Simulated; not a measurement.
# Zr2CrO3: one candidate structure, part 2 of 2

Where does Zr2CrO3 go from the start given, ScCo3B2 type (P6/mmm, No. 191)?

DFT PBE, scalar-relativistic, plane waves, PAW.

## 4. Relaxing cell and atoms

File input.yaml:

```yaml
crystal:
  lattice:
    - [5.6385164552, 0.0, 0.0]
    - [-2.8192582276, 4.8830984899, 0.0]
    - [0.0, 0.0, 2.9914193526]
  atoms:
    - { symbol: Zr, position: [0.3333333333, 0.6666666667, 0.0] }
    - { symbol: Zr, position: [0.6666666667, 0.3333333333, 0.0] }
    - { symbol: Cr, position: [0.0, 0.0, 0.0], spin: 4.67 }
    - { symbol: O, position: [0.5, 0.0, 0.5] }
    - { symbol: O, position: [0.5, 0.5, 0.5] }
    - { symbol: O, position: [0.0, 0.5, 0.5] }
basis:
  ecutwfc: 420
kpoints:
  mp_grid: { grid: [12, 12, 12] }
hamiltonian:
  xc: pbe
scf:
  occupations: { method: gaussian, width: 0.1 }
output:
  forces: true
  stress: true
  eigenvalues: true
  populations: true
magnetization:
  spin_polarized: true
relax:
  adjacent_minimum: "off"
  f_tol: 0.01
  max_steps: 80
  cell: { stress_tol: 0.05 }
```

On the command line:

```sh
$ dft run input.yaml --threads 1 --pin off --max-ram 2560MiB --backend cpu --events-out ev --progress --plain --runs-dir out
```

Log (excerpt; [...] marks lines left out):

```text
Warning: RAYON_NUM_THREADS=1 ignored (pool sized by the plan → 1); use --threads N
[...]
Pseudopotentials: kind: paw
Pseudopotential: Zr, paw, valence charge 12, recommended cutoff 420 eV (normal), Zr.paw
Pseudopotential: Cr, paw, valence charge 14, recommended cutoff 420 eV (normal), Cr.paw
Pseudopotential: O, paw, valence charge 6, recommended cutoff 420 eV (normal), O.paw
Functional definition: PBE
[...]
Crystal: 6 atoms, lattice volume = 82.364 Å³
Basis set: ecut = 420 eV, 1581 PW (Γ), exchange–correlation on 80×80×40 points (8 copies of the dense FFT grid, shifted against one another)
Bands: 37, of which v1, the nominal top of the filled ones, is band 28 counted from 1 (27 counted from 0)
Symmetry: 24 space group operations
Space group: P6/mmm (ITA 191), of the structure as read, at distance tolerance 4.4e-5 Å
[...]
  cell:  # Å, volume = 82.2956 Å³
    - [5.636712995132551, 0.0, 0.0]
    - [-2.8183564975662754, 4.88153664762666, 0.0]
    - [0.0, 0.0, 2.990846856800372]
  atoms:
    - { symbol: Zr, position: [0.33333333333333326, 0.6666666666666666, 0.0] }
    - { symbol: Zr, position: [0.6666666666666667, 0.33333333333333326, 0.0] }
    - { symbol: Cr, position: [4.425537885675795e-36, 2.328098952099037e-36, 0.0] }
    - { symbol: O, position: [0.5, 1.5064169690052594e-36, 0.5000000000000001] }
    - { symbol: O, position: [0.5, 0.49999999999999994, 0.5000000000000001] }
    - { symbol: O, position: [-2.7755575615628914e-17, 0.49999999999999994, 0.5000000000000001] }
--- Löwdin populations: 6 sites ---
  site symbol       q [e]    m [muB]
     0     Zr     11.0277     0.0248
     1     Zr     11.0277     0.0248
     2     Cr     13.7760     4.6780
     3      O      6.6380     0.0650
     4      O      6.6380     0.0650
     5      O      6.6380     0.0650
  spilling = 0.004547 (of n_electrons = 56.000000)
```

Wall time 2.5 min (1 thread of Arm Neoverse V2, shared host); peak memory 0.81 GiB.

The steps of the relaxation:

| step | energy from step 1 (eV/cell) | largest force component (eV/Å) | pressure (GPa) | volume (Å³) |
| --- | --- | --- | --- | --- |
| 1 | 0.0000 | 0.0000 | -0.10 | 82.36 |
| 2 | -0.0002 | 0.0000 | 0.03 | 82.30 |
| 3 | 0.0000 | 0.0000 | 0.03 | 82.30 |

Step 1 is the start. Step 3 repeats the geometry before it on a plane-wave basis chosen anew for that cell, so its energy need not be comparable with the rows above.

|  | before | after | change |
| --- | --- | --- | --- |
| a (Å) | 5.639 | 5.637 | 0.0 % |
| b (Å) | 5.639 | 5.637 | 0.0 % |
| c (Å) | 2.991 | 2.991 | 0.0 % |
| volume (Å³/atom) | 13.73 | 13.72 | -0.1 % |
| shortest distance (Å) | 2.211 | 2.210 | 0.0 % |
| space group (0.01 Å) | P6/mmm | P6/mmm | same |

Forces and stress were held to the start's 24 operations: a distortion of lower symmetry was not tested.

Per atom:

```csv
atom,moment in the atom's sphere (μB),Löwdin electrons
Zr1,0.00,11.03
Zr2,0.00,11.03
Cr3,4.18,13.78
O4,0.06,6.64
O5,0.06,6.64
O6,0.06,6.64
```

The Löwdin counts miss 0.25 of the 56 electrons, which the atomic orbitals do not span, so they are no charges.

## 5. Results

This closing draws on all 2 parts. Changes of volume or cell count from the first structure of part 1.

Formation energies count from the elements, computed with the same settings in runs not shown here.

| quantity | value |
| --- | --- |
| cell | a = 5.637 Å, b = 5.637 Å, c = 2.991 Å, α = 90.00°, β = 90.00°, γ = 120.00° |
| space group | P6/mmm (No. 191) |
| volume | 13.72 Å³/atom |
| gap on the mesh | none (metal) |
| formation energy from the elements | -1.894 eV/atom |
| largest moment | 4.18 μB |

What this shows: The space group stayed P6/mmm, and from the first guess the volume went from 10.95 to 13.72 Å³/atom. With -1.89 eV/atom it lies under the elements, which doesn't yet make it stable against other compounds of them.
